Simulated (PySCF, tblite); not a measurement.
**C₃H₁₁B₃: geometry, infrared bands and NMR shifts**

Aim: predict the infrared bands and NMR shifts of C₃H₁₁B₃ (`BBC[C@H](B)C`).

Programs: tblite 0.8.0 and PySCF 2.14.0, with density-fitted response routines of our own. Each step states its level of theory. These are calculated values for one molecule in the gas phase, unless marked as measured. Atoms count from 0, in the outputs and in this text.

### 1 The starting structure

17 atoms, charge 0, multiplicity 1; geometry from: force field or distance geometry start.

Bonds of the start (Å): B0–B1 1.67, B1–C2 1.59, C2–C3 1.55, C3–B4 1.60, C3–C5 1.55, B0–H6 1.17, B0–H7 1.19, B1–H8 1.18, C2–H9 1.11, C2–H10 1.11, C3–H11 1.10, B4–H12 1.19, B4–H13 1.19, C5–H14 1.12, C5–H15 1.11, C5–H16 1.10.

### 2 Relaxing the molecule with GFN2-xTB

Job settings and geometry (Å):

```
{"job": {"kind": "relax", "xc": "GFN2-xTB", "basis": "xTB"}, "charge": 0, "multiplicity": 1}
B      3.154800    -0.242400     0.119600
B      1.576400    -0.395700    -0.412300
C      0.437100     0.518100     0.217000
C     -0.966100     0.216800    -0.379300
B     -1.999800     1.358300     0.049700
C     -1.502400    -1.150500     0.105100
H      3.995500    -0.916000    -0.344400
H      3.419700     0.558100     0.958500
H      1.340600    -1.199500    -1.239700
H      0.413800     0.394700     1.323000
H      0.701900     1.573800    -0.011900
H     -0.913000     0.199200    -1.480200
H     -2.239600     1.567800     1.191800
H     -2.521300     2.010300    -0.793500
H     -1.567100    -1.172800     1.219200
H     -0.832700    -1.968800    -0.217500
H     -2.504700    -1.339600    -0.315200
```

The run is started by

```console
$ OMP_NUM_THREADS=1 python probes_run.py task.json out
```

One launch serves the whole session: the jobs run in the order shown.

Log:

```text
step      E/eV     max force
  0    -425.88219    0.993
  1    -425.93968    0.575
  2    -425.98866    0.350
  3    -425.99854    0.259
  4    -426.00776    0.184
  5    -426.01245    0.203
  6    -426.01909    0.169
  7    -426.02232    0.125
  8    -426.02437    0.079
  9    -426.02555    0.080
 10    -426.02659    0.083
 11    -426.02751    0.079
 12    -426.02837    0.070
 13    -426.02922    0.087
 14    -426.03013    0.074
 15    -426.03109    0.087
 16    -426.03203    0.093
 17    -426.03301    0.084
 18    -426.03430    0.115
 19    -426.03623    0.157
 20    -426.03875    0.165
 21    -426.04143    0.144
 22    -426.04430    0.177
 23    -426.04826    0.211
 24    -426.05558    0.369
 25    -426.06976    0.579
 26    -426.09196    0.695
 27    -426.12702    0.658
 28    -426.17039    0.435
 29    -426.15452    0.781
 30    -426.20338    0.351
 31    -426.22019    0.288
 32    -426.25976    0.391
 33    -426.27405    0.277
 34    -426.28894    0.277
 35    -426.29985    0.256
 36    -426.31246    0.225
 37    -426.32184    0.207
 38    -426.32796    0.202
 39    -426.33323    0.224
 40    -426.33987    0.167
 41    -426.34895    0.187
 42    -426.35971    0.239
 43    -426.37283    0.272
 44    -426.38709    0.314
 45    -426.40140    0.318
 46    -426.41295    0.260
 47    -426.41748    0.327
 48    -426.42445    0.212
 49    -426.42742    0.166
 50    -426.43049    0.081
 51    -426.43185    0.081
 52    -426.43307    0.075
 53    -426.43380    0.066
 54    -426.43441    0.050
 55    -426.43485    0.051
 56    -426.43520    0.050
 57    -426.43563    0.070
 58    -426.43632    0.081
 59    -426.43732    0.080
 60    -426.43847    0.079
 61    -426.43951    0.072
 62    -426.44051    0.068
 63    -426.44169    0.078
 64    -426.44283    0.067
 65    -426.44354    0.052
 66    -426.44391    0.049
 67    -426.44423    0.046
 68    -426.44468    0.059
 69    -426.44517    0.051
 70    -426.44554    0.035
 71    -426.44576    0.037
 72    -426.44595    0.037
 73    -426.44619    0.036
 74    -426.44647    0.035
 75    -426.44669    0.036
 76    -426.44690    0.045
 77    -426.44718    0.047
 78    -426.44759    0.045
 79    -426.44814    0.064
 80    -426.44886    0.076
 81    -426.44975    0.068
 82    -426.45067    0.066
 83    -426.45135    0.066
 84    -426.45183    0.053
 85    -426.45228    0.058
 86    -426.45266    0.049
 87    -426.45297    0.043
 88    -426.45320    0.035
 89    -426.45337    0.034
 90    -426.45352    0.035
 91    -426.45368    0.028
 92    -426.45378    0.021
 93    -426.45384    0.021
 94    -426.45388    0.018
 95    -426.45393    0.017
 96    -426.45400    0.022
 97    -426.45409    0.024
 98    -426.45417    0.021
 99    -426.45425    0.024
100    -426.45437    0.030
101    -426.45452    0.032
102    -426.45468    0.026
103    -426.45481    0.020
104    -426.45488    0.023
105    -426.45496    0.021
106    -426.45507    0.025
107    -426.45524    0.036
108    -426.45548    0.048
109    -426.45575    0.045
110    -426.45600    0.037
111    -426.45618    0.027
112    -426.45629    0.022
113    -426.45636    0.021
114    -426.45640    0.013
115    -426.45642    0.013
116    -426.45645    0.012
117    -426.45647    0.013
118    -426.45650    0.012
119    -426.45652    0.010
```

Step by step: (not every step is listed)

```
step  energy from step 0 (eV)  largest force (eV/Å)
   0                   0.0000                0.9933
   1                  -0.0575                0.5748
   2                  -0.1065                0.3498
   3                  -0.1164                0.2587
   4                  -0.1256                0.1839
   5                  -0.1303                0.2027
   6                  -0.1369                0.1686
   7                  -0.1401                0.1251
   8                  -0.1422                0.0791
  18                  -0.1521                0.1151
  28                  -0.2882                0.4352
  38                  -0.4458                0.2016
  48                  -0.5423                0.2122
  58                  -0.5541                0.0810
  68                  -0.5625                0.0589
  78                  -0.5654                0.0448
  88                  -0.5710                0.0354
  98                  -0.5720                0.0212
 108                  -0.5733                0.0483
 114                  -0.5742                0.0127
 115                  -0.5742                0.0131
 116                  -0.5743                0.0117
 117                  -0.5743                0.0134
 118                  -0.5743                0.0117
 119                  -0.5743                0.0097
```

Close pairs (by a distance rule), those that changed most:

```
  bond  before (Å)  after (Å)  change (Å)
 B0–B1       1.673      1.622      -0.051
C5–H14       1.116      1.088      -0.028
 C3–B4       1.599      1.571      -0.028
 C2–H9       1.113      1.093      -0.020
 C3–C5       1.547      1.529      -0.017
B4–H13       1.187      1.170      -0.016
C5–H15       1.106      1.090      -0.016
B4–H12       1.186      1.170      -0.016
```

The end geometry stands in the next job.

### 3 Harmonic vibrations with GFN2-xTB

Job settings and geometry (Å):

```
{"job": {"kind": "ir", "xc": "GFN2-xTB", "basis": "xTB"}, "charge": 0, "multiplicity": 1}
B      2.989335    -0.349237     0.222487
B      1.562901    -0.210999    -0.537375
C      0.347182     0.618358     0.061483
C     -1.068671     0.168702    -0.400675
B     -1.973026     1.321051     0.165870
C     -1.350883    -1.239985     0.122858
H      3.247946    -1.257753     0.919348
H      3.853722     0.437182     0.109335
H      1.377723    -0.684781    -1.599937
H      0.360041     0.667362     1.152983
H      0.516948     1.645788    -0.283826
H     -1.056353     0.126018    -1.493826
H     -2.430813     1.242234     1.239410
H     -2.116112     2.305567    -0.450714
H     -1.334013    -1.256253     1.210601
H     -0.601629    -1.942584    -0.240588
H     -2.331298    -1.578639    -0.207345
```

Log:

```text
mode    cm-1     km/mol
  1      48.1      0.15
  2      98.3      0.35
  3     122.8      1.42
  4     189.8      5.40
  5     220.2      0.14
  6     241.7      1.75
  7     255.1      1.80
  8     297.5      0.49
  9     385.9      2.09
 10     392.7      0.31
 11     446.0      0.41
 12     635.8      2.69
 13     707.4     62.92
 14     792.6     26.55
 15     806.3    100.57
 16     821.2    105.44
 17     855.8     58.05
 18     887.8     31.94
 19     925.2     49.37
 20     957.7      2.36
 21    1026.5      9.21
 22    1047.2     12.49
 23    1087.2      2.29
 24    1107.7      0.61
 25    1171.2     10.53
 26    1179.4     17.24
 27    1196.3     12.23
 28    1206.8     83.32
 29    1305.8      1.40
 30    1333.9      3.01
 31    1411.9      0.78
 32    1453.4      5.07
 33    1505.1      1.60
 34    1507.4      3.28
 35    2566.2    112.65
 36    2605.1    106.17
 37    2617.3    119.34
 38    2632.5    117.40
 39    2663.1    145.80
 40    2910.7     32.41
 41    2943.7     47.05
 42    2964.0     50.62
 43    3006.9     43.63
 44    3023.2     54.22
 45    3031.0     35.84
```

The strongest bands and the atoms that carry them (share of the mass-weighted mode):

```
cm⁻¹  km/mol                                  atoms
 806   100.6              B1 28 %, H8 23 %, C2 12 %
 821   105.4            H13 32 %, H12 31 %, B4 25 %
1207    83.3  H12 21 %, H13 18 %, H11 17 %, B4 13 %
2566   112.7                                H8 92 %
2605   106.2                       H7 57 %, H6 38 %
2617   119.3              H6 54 %, H7 35 %, B0 11 %
2632   117.4                     H13 58 %, H12 38 %
2663   145.8            H12 54 %, H13 34 %, B4 11 %
```

### 4 NMR shieldings: PBE0/pcSseg-1

Settings changed since step 3:

```diff
@@ -1,2 +1,2 @@
-{"job": {"kind": "ir", "xc": "GFN2-xTB", "basis": "xTB"}, "charge": 0, "multiplicity": 1}
+{"job": {"kind": "nmr", "xc": "PBE0", "basis": "pcSseg-1"}, "charge": 0, "multiplicity": 1}
 B      2.989335    -0.349237     0.222487
```

With the program's defaults for keys left out, this is: GIAO PBE0/pcSseg-1 NMR shielding, non-relativistic, gas phase.

Log:

```text
coarse grid: 13336 points
cycle   1  E = -195.0361614006  dE =  2.023e-01  |g| = 3.609e-01  |ddm| = 3.382e+00
cycle   2  E = -195.0328353697  dE =  3.326e-03  |g| = 3.987e-01  |ddm| = 7.232e-01
cycle   3  E = -195.0754994385  dE = -4.266e-02  |g| = 4.952e-02  |ddm| = 4.108e-01
cycle   4  E = -195.0761103275  dE = -6.109e-04  |g| = 1.617e-02  |ddm| = 6.458e-02
cycle   5  E = -195.0761787467  dE = -6.842e-05  |g| = 5.175e-03  |ddm| = 1.690e-02
cycle   6  E = -195.0761851297  dE = -6.383e-06  |g| = 9.271e-04  |ddm| = 4.756e-03
final grid: 126344 points
cycle   7  E = -195.1078940409  dE = -4.661e-05  |g| = 7.842e-03  |ddm| = 2.942e-02
cycle   8  E = -195.1078877965  dE =  6.244e-06  |g| = 9.396e-03  |ddm| = 1.601e-02
cycle   9  E = -195.1079111751  dE = -2.338e-05  |g| = 7.663e-04  |ddm| = 8.718e-03
cycle  10  E = -195.1079113414  dE = -1.663e-07  |g| = 1.470e-04  |ddm| = 8.592e-04
cycle  11  E = -195.1079113459  dE = -4.536e-09  |g| = 6.601e-05  |ddm| = 1.628e-04
cycle  12  E = -195.1079113470  dE = -1.124e-09  |g| = 8.933e-06  |ddm| = 6.540e-05
cycle  13  E = -195.1079113470  dE = -2.365e-11  |g| = 2.307e-06  |ddm| = 1.400e-05
converged SCF energy = -195.1079113470

GIAO shielding tensors (ppm)
atom      isotropic    diamagn.    paramagn.     s11        s22        s33       span
  0 B       -4.857     196.333    -201.190   -130.660    -19.204    135.294    265.954
  1 B       -9.461     192.005    -201.467   -123.938    -18.235    113.790    237.728
  2 C      166.924     254.035     -87.111    134.059    154.318    212.395     78.336
  3 C      148.305     248.033     -99.728    120.310    148.586    176.017     55.707
  4 B       17.687     193.581    -175.894    -49.271    -22.050    124.381    173.653
  5 C      162.555     247.992     -85.437    146.782    157.433    183.450     36.668
  6 H       21.748      29.266      -7.518      9.148     25.965     30.133     20.986
  7 H       21.797      29.182      -7.386      9.663     25.726     30.000     20.337
  8 H       21.655      29.990      -8.336      9.623     25.759     29.582     19.958
  9 H       30.277      33.783      -3.506     26.293     29.271     35.267      8.974
 10 H       31.184      32.353      -1.169     24.835     29.231     39.487     14.652
 11 H       29.163      32.456      -3.293     24.497     28.576     34.416      9.919
 12 H       24.512      30.445      -5.933     16.963     27.745     28.829     11.866
 13 H       24.233      30.295      -6.062     17.580     26.665     28.453     10.874
 14 H       30.603      31.313      -0.709     27.232     28.727     35.851      8.619
 15 H       30.696      31.223      -0.527     26.363     29.438     36.287      9.924
 16 H       30.248      29.507       0.742     26.267     27.389     37.088     10.821
```

It took 35 s on 1 thread of Arm Neoverse N1, shared host; peak memory 0.72 GiB.

Shifts follow as δ = σ(reference) − σ, with reference shieldings (ppm) from runs at the same level and on the same kind of geometry: 1H TMS 31.72, 13C TMS 186.9, 11B BF3·OEt2 100.1. The references are single molecules in the gas phase. Atoms listed in one row are averaged.

```
        atoms                         environment  σ (ppm)  δ (ppm)  δ scaled to CDCl3
           C3                  sp3 CH bonded to B    148.3     38.6               35.8
           C5                       methyl carbon    162.6     24.4               21.9
           C2                 sp3 CH2 bonded to B    166.9     20.0               17.6
           H8  hydrogen on a boron bonded to C, B    21.65    10.06                  –
       H6, H7     hydrogen on a boron bonded to B    21.77     9.94                  –
     H12, H13     hydrogen on a boron bonded to C    24.37     7.34                  –
          H11   hydrogen on an sp3 CH bonded to B    29.16     2.55               2.51
           H9  hydrogen on an sp3 CH2 bonded to B    30.28     1.44               1.46
H14, H15, H16         hydrogen on a methyl carbon    30.52     1.20               1.24
          H10  hydrogen on an sp3 CH2 bonded to B    31.18     0.53               0.61
           B1             boron bonded to C, B, H     -9.5    109.5                  –
           B0              boron bonded to B, 2 H     -4.9    104.9                  –
           B4              boron bonded to C, 2 H     17.7     82.4                  –
```

The scaled column applies a straight-line fit of computed shieldings to shifts measured in CDCl3 (root-mean-square error 0.16 ppm for H, 1.9 ppm for C).

The run also stored atomic charges by several schemes (e):

```
atoms  Mulliken    IAO  Hirshfeld  ESP fit
   B0     -0.05  -0.08       0.09     0.18
   B1      0.13   0.05       0.11     0.14
   C2     -0.48  -0.36      -0.12    -0.29
   C3     -0.45  -0.23      -0.09     0.24
   B4      0.20   0.06       0.15     0.22
   C5     -0.22  -0.41      -0.12    -0.41
```

Mayer bond orders: B0–B1 1.10, B1–C2 0.95, C2–C3 0.98, C3–B4 0.98, C3–C5 1.03.

### 5 Summary of results

| quantity | value |
| --- | --- |
| strongest single infrared mode (GFN2-xTB) | 2663 cm⁻¹, 146 km/mol |
| zero-point energy (GFN2-xTB) | 83.8 kcal/mol |
| 13C shifts against TMS (PBE0/pcSseg-1) | 38.6, 24.4, 20.0 ppm |
| 1H shifts against TMS (PBE0/pcSseg-1, means over atoms taken as alike) | 10.06, 9.94, 7.34, 2.55, 1.44, 1.20, 0.53 ppm |
| 11B shifts against BF3·OEt2 (PBE0/pcSseg-1) | 109.5, 104.9, 82.4 ppm |

The optimisation took 119 steps and gained 0.574 eV; among the close pairs (by a distance rule), B0–B1 changed most, from 1.673 to 1.622 Å. No mode is imaginary among the 45: a minimum at this level. The strongest single mode, at 2663 cm⁻¹, moves mainly H12 and H13. Unscaled tight-binding wavenumbers are off by several per cent, some by more. Its intensities can rank the bands wrongly. At PBE0/pcSseg-1: Shielding is most anisotropic at B0 (span 266 ppm, paramagnetic term -201 ppm).
